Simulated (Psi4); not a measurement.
# SnO (tin(ii) oxide) at B3LYP/def2-TZVPPD (core potential, sweep point 5), part 2 of 2

Psi4 1.11.

## (3) The doublet cation at the same level

File run.py:

```python
import psi4

psi4.set_memory(1600000000)
psi4.set_num_threads(1)
psi4.set_output_file('osn.out', False)

geom = psi4.geometry("""
1 2
O      0.000000     0.000000     0.000000
Sn     0.000000     0.000000     1.803580
units angstrom
symmetry c1
""")

psi4.set_options(dict(reference='uks', puream=True, scf_type='pk', dft_radial_points=99, dft_spherical_points=590, maxiter=150))

energy_value = psi4.energy('b3lyp/def2-TZVPPD')
print(f'total energy {energy_value:.8f} hartree = {energy_value * 27.211386:.5f} eV')
```

Command:

```sh
$ python run.py
```

osn.out:

```text
Psi4 1.11 release

   => Loading Basis Set <=

    Name: DEF2-TZVPPD
    Role: ORBITAL
    Keyword: BASIS

    !!!  WARNING: ECP capability is in beta. Please check occupations closely.  !!!

         ---------------------------------------------------------
                                   SCF
                              UKS Reference
                        1 Threads,   1525 MiB Core
         ---------------------------------------------------------

  ==> Geometry <==

    Molecular point group: c1
    Full point group: C_inf_v

    Geometry (in Angstrom), charge = 1, multiplicity = 2:

       Center              X                  Y                   Z               Mass
    ------------   -----------------  -----------------  -----------------  -----------------
         O            0.000000000000     0.000000000000    -1.591300969321    15.994914619570
         SN           0.000000000000     0.000000000000     0.212279030679   119.902201630000

  Running in c1 symmetry.

  Rotational constants: A = ************  B =      0.36722  C =      0.36722 [cm^-1]
  Rotational constants: A = ************  B =  11008.99147  C =  11008.99147 [MHz]
  Nuclear repulsion =   51.639067342685109

  Charge       = 1
  Multiplicity = 2
  Electrons    = 29
  Nalpha       = 15
  Nbeta        = 14

  ==> Algorithm <==

  SCF Algorithm Type is PK.
  DIIS enabled.
  MOM disabled.
  Fractional occupation disabled.
  Guess Type is SAD.
  Energy threshold   = 1.00e-06
  Density threshold  = 1.00e-06
  Integral threshold = 1.00e-12

  ==> Primary Basis <==

  Basis Set: DEF2-TZVPPD
    Blend: DEF2-TZVPPD
    Number of shells: 32
    Number of basis functions: 96
    Number of Cartesian functions: 112
    Spherical Harmonics?: true
    Max angular momentum: 3

  Core potential: DEF2-TZVPPD
    Number of shells: 4
    Number of ECP primitives: 18
    Number of ECP core electrons: 28
    Max angular momentum: 3

  ==> DFT Potential <==

   => LibXC <=

    Version 7.1.2

   => Composite Functional: B3LYP <=

    B3LYP Hyb-GGA Exchange-Correlation Functional

    Deriv               =              1
    GGA                 =           TRUE
    Meta                =          FALSE

    Exchange Hybrid     =           TRUE
    MP2 Hybrid          =          FALSE

   => Exchange Functionals <=

    0.0800   Slater exchange
    0.7200         Becke 88

   => Exact (HF) Exchange <=

    0.2000               HF

   => Correlation Functionals <=

    0.1900   Vosko, Wilk & Nusair (VWN5_RPA)
    0.8100   Lee, Yang & Parr

   => LibXC Density Thresholds  <==

    XC_HYB_GGA_XC_B3LYP:  1.00E-15

   => Molecular Quadrature <=

    Radial Scheme          =       TREUTLER
    Pruning Scheme         =           NONE
    Nuclear Scheme         =       TREUTLER

    Blocking Scheme        =         OCTREE
    BS radius alpha        =              1
    Pruning alpha          =              1
    Radial Points          =             99
    Spherical Points       =            590
    Total Points           =         112541
    Total Blocks           =            954
    Max Points             =            256
    Max Functions          =             95
    Weights Tolerance      =       1.00E-15

  ==> Integral Setup <==

  Using in-core PK algorithm.
   Calculation information:
      Number of atoms:                   2
      Number of AO shells:              32
      Number of primitives:             54
      Number of atomic orbitals:       112
      Number of basis functions:        96

      Integral cutoff                 1.00e-12
      Number of threads:                 1

  Performing in-core PK
  Using 21682992 doubles for integral storage.
  We computed 136407 shell quartets total.
  Whereas there are 139656 unique shell quartets.

  ==> DiskJK: Disk-Based J/K Matrices <==

    J tasked:                  Yes
    K tasked:                  Yes
    wK tasked:                  No
    Memory [MiB]:              869
    Schwarz Cutoff:          1E-12

  Cached 100.0% of DFT collocation blocks in 0.269 [GiB].

  Minimum eigenvalue in the overlap matrix is 9.8171803693E-04.
  Reciprocal condition number of the overlap matrix is 1.8958793516E-04.
    Using symmetric orthogonalization.

  ==> Pre-Iterations <==

  SCF Guess: Superposition of Atomic Densities via on-the-fly atomic UHF (no occupation information).

   -------------------------
    Irrep   Nso     Nmo
   -------------------------
     A         96      96
   -------------------------
    Total      96      96
   -------------------------

  ==> Iterations <==

                        Total Energy        Delta E     RMS |[F,P]|

   @UKS iter SAD:  -288.16575672833176   -2.88166e+02   0.00000e+00
   @UKS iter   1:  -288.87592918098608   -7.10172e-01   9.98445e-03 DIIS/ADIIS
   @UKS iter   2:  -283.21152558962331    5.66440e+00   2.70789e-02 DIIS/ADIIS
   @UKS iter   3:  -289.19762052487278   -5.98609e+00   3.83146e-03 DIIS/ADIIS
   @UKS iter   4:  -289.25290643565631   -5.52859e-02   1.79460e-03 DIIS/ADIIS
   @UKS iter   5:  -289.26135830050123   -8.45186e-03   7.24032e-04 DIIS/ADIIS
   @UKS iter   6:  -289.26188930253824   -5.31002e-04   6.87965e-04 DIIS/ADIIS
   @UKS iter   7:  -289.26388976502341   -2.00046e-03   2.04194e-04 DIIS/ADIIS
   @UKS iter   8:  -289.26408603216009   -1.96267e-04   2.69978e-05 DIIS
   @UKS iter   9:  -289.26408975375620   -3.72160e-06   8.25861e-06 DIIS
   @UKS iter  10:  -289.26409029027218   -5.36516e-07   1.93627e-06 DIIS
   @UKS iter  11:  -289.26409041741726   -1.27145e-07   8.91927e-07 DIIS
  Energy and wave function converged.

  ==> Post-Iterations <==

   Electrons on quadrature grid:
      Nalpha   =   14.9999998914 ; deviation = -1.086e-07
      Nbeta    =   13.9999998839 ; deviation = -1.161e-07
      Ntotal   =   28.9999997753 ; deviation = -2.247e-07

   @Spin Contamination Metric:   1.121730645E-02
   @S^2 Expected:                7.500000000E-01
   @S^2 Observed:                7.612173064E-01
   @S   Expected:                5.000000000E-01
   @S   Observed:                5.000000000E-01

    Orbital Energies [Eh]
    ---------------------

    Alpha Occupied:

       1A    -19.422423     2A     -5.418900     3A     -3.759886
       4A     -3.759885     5A     -3.756146     6A     -1.371907
       7A     -1.340292     8A     -1.340292     9A     -1.337511
      10A     -1.337511    11A     -1.180896    12A     -0.743396
      13A     -0.601740    14A     -0.587520    15A     -0.587519

    Alpha Virtual:

      16A     -0.343382    17A     -0.343382    18A     -0.228964
      19A     -0.145372    20A     -0.105214    21A     -0.105214
      22A     -0.083451    23A     -0.083451    24A     -0.072134
      25A     -0.068526    26A     -0.068526    27A     -0.043399
      28A      0.015046    29A      0.019737    30A      0.019737
      31A      0.067883    32A      0.070751    33A      0.070751
      34A      0.090894    35A      0.090894    36A      0.143231
      37A      0.169318    38A      0.188880    39A      0.188880
      40A      0.315026    41A      0.315026    42A      0.335247
      43A      0.435843    44A      0.435843    45A      0.451956
      46A      0.451956    47A      0.477060    48A      0.477060
      49A      0.532756    50A      0.546936    51A      0.546936
      52A      0.638533    53A      0.720630    54A      0.752212
      55A      0.752212    56A      0.871559    57A      0.892285
      58A      0.892285    59A      0.902095    60A      0.902095
      61A      1.060914    62A      1.474086    63A      1.474086
      64A      1.653469    65A      1.653469    66A      1.901195
      67A      1.941395    68A      1.941395    69A      1.989489
      70A      1.989489    71A      2.097528    72A      2.097528
      73A      2.111134    74A      2.489960    75A      2.489960
      76A      2.738378    77A      3.061758    78A      3.282551
      79A      4.867547    80A      4.867547    81A      4.883658
      82A      4.883658    83A      4.947249    84A      4.947250
      85A      5.089192    86A      6.095334    87A      6.095345
      88A      6.175174    89A      6.175174    90A      6.565548
      91A     35.893266    92A     36.423258    93A     36.423258
      94A     36.904804    95A     43.172109    96A    112.531446

    Beta Occupied:

       1A    -19.401794     2A     -5.417274     3A     -3.759210
       4A     -3.759210     5A     -3.752784     6A     -1.358101
       7A     -1.339877     8A     -1.339877     9A     -1.335468
      10A     -1.335468    11A     -1.130769    12A     -0.686391
      13A     -0.565532    14A     -0.565531

    Beta Virtual:

      15A     -0.456803    16A     -0.336090    17A     -0.336090
      18A     -0.207353    19A     -0.142262    20A     -0.105183
      21A     -0.105183    22A     -0.081740    23A     -0.081740
      24A     -0.067610    25A     -0.067610    26A     -0.067454
      27A     -0.034012    28A      0.019167    29A      0.021201
      30A      0.021201    31A      0.071108    32A      0.071108
      33A      0.075139    34A      0.095936    35A      0.095936
      36A      0.148303    37A      0.179197    38A      0.189817
      39A      0.189817    40A      0.321314    41A      0.321314
      42A      0.345261    43A      0.441155    44A      0.441155
      45A      0.452402    46A      0.452402    47A      0.481658
      48A      0.481658    49A      0.547339    50A      0.551349
      51A      0.551349    52A      0.660853    53A      0.732679
      54A      0.761487    55A      0.761487    56A      0.886374
      57A      0.900268    58A      0.900268    59A      0.903111
      60A      0.903111    61A      1.083784    62A      1.481459
      63A      1.481459    64A      1.689150    65A      1.689150
      66A      1.925662    67A      1.941485    68A      1.941485
      69A      1.991243    70A      1.991243    71A      2.102358
      72A      2.102358    73A      2.144391    74A      2.506827
      75A      2.506827    76A      2.792374    77A      3.078374
      78A      3.316929    79A      4.891038    80A      4.891038
      81A      4.904590    82A      4.904590    83A      5.003669
      84A      5.003669    85A      5.155633    86A      6.112062
      87A      6.112073    88A      6.249330    89A      6.249330
      90A      6.665602    91A     35.894246    92A     36.423390
      93A     36.423390    94A     36.906429    95A     43.193948
      96A    112.523898

    Final Occupation by Irrep:
              A
    DOCC [    14 ]
    SOCC [     1 ]
    NA   [    15 ]
    NB   [    14 ]

  @UKS Final Energy:  -289.26409041741726

   => Energetics <=

    Nuclear Repulsion Energy =             51.6390673426851095
    One-Electron Energy =                -574.3314485932895650
    Two-Electron Energy =                 254.8505150528586967
    DFT Exchange-Correlation Energy =     -21.4222242196714312
    Empirical Dispersion Energy =           0.0000000000000000
    VV10 Nonlocal Energy =                  0.0000000000000000
    Total Energy =                       -289.2640904174172647

  UHF NO Occupations:
  HONO-2 :   13  A 1.9988518
  HONO-1 :   14  A 1.9970193
  HONO-0 :   15  A 1.0000000
  LUNO+0 :   16  A 0.0029807
  LUNO+1 :   17  A 0.0011482
  LUNO+2 :   18  A 0.0011482
  LUNO+3 :   19  A 0.0003155

Computation Completed

Properties will be evaluated at   0.000000,   0.000000,   0.000000 [a0]

Properties computed using the SCF density matrix

 Multipole Moments:

 ------------------------------------------------------------------------------------
     Multipole            Electronic (a.u.)      Nuclear  (a.u.)        Total (a.u.)
 ------------------------------------------------------------------------------------

 L = 1.  Multiply by 2.5417464519 to convert [e a0] to [Debye]
 Dipole X            :         -0.0006929            0.0000000           -0.0006929
 Dipole Y            :          0.0002032            0.0000000            0.0002032
 Dipole Z            :         16.5017348          -15.2317011            1.2700338
 Magnitude           :                                                    1.2700340

 ------------------------------------------------------------------------------------

	total time  =         10 seconds =       0.17 minutes
```

The script printed:

```text
total energy -289.26409042 hartree = -7871.27682 eV
```

Run time: 12 s. Hardware: 1 thread of Intel Xeon Platinum 8259CL at 2.50GHz (Skylake/Cascade Lake), shared host; peak memory 0.64 GiB.

## (4) Results

The summary covers parts 1 to 2.

Level: B3LYP/def2-TZVPPD (core potential, sweep point 5).

```
                                          quantity          value
                         singlet SnO: total energy  -289.62940 Eh
                        singlet SnO: dipole moment         4.29 D
                          singlet SnO: HOMO energy       -7.53 eV
                          singlet SnO: LUMO energy       -2.55 eV
                        singlet SnO: HOMO–LUMO gap        4.98 eV
                      doublet cation: total energy  -289.26409 Eh
doublet cation: HOMO energy (highest over α and β)      -15.39 eV
 doublet cation: LUMO energy (lowest over α and β)      -12.43 eV
                              doublet cation: ⟨S²⟩          0.761
vertical ionisation energy (to the doublet cation)       9.940 eV
```

In words: Removing an electron at fixed nuclei costs 9.94 eV (959 kJ/mol). The negative HOMO energy of the first species, 7.53 eV, lies 2.41 eV below that difference.
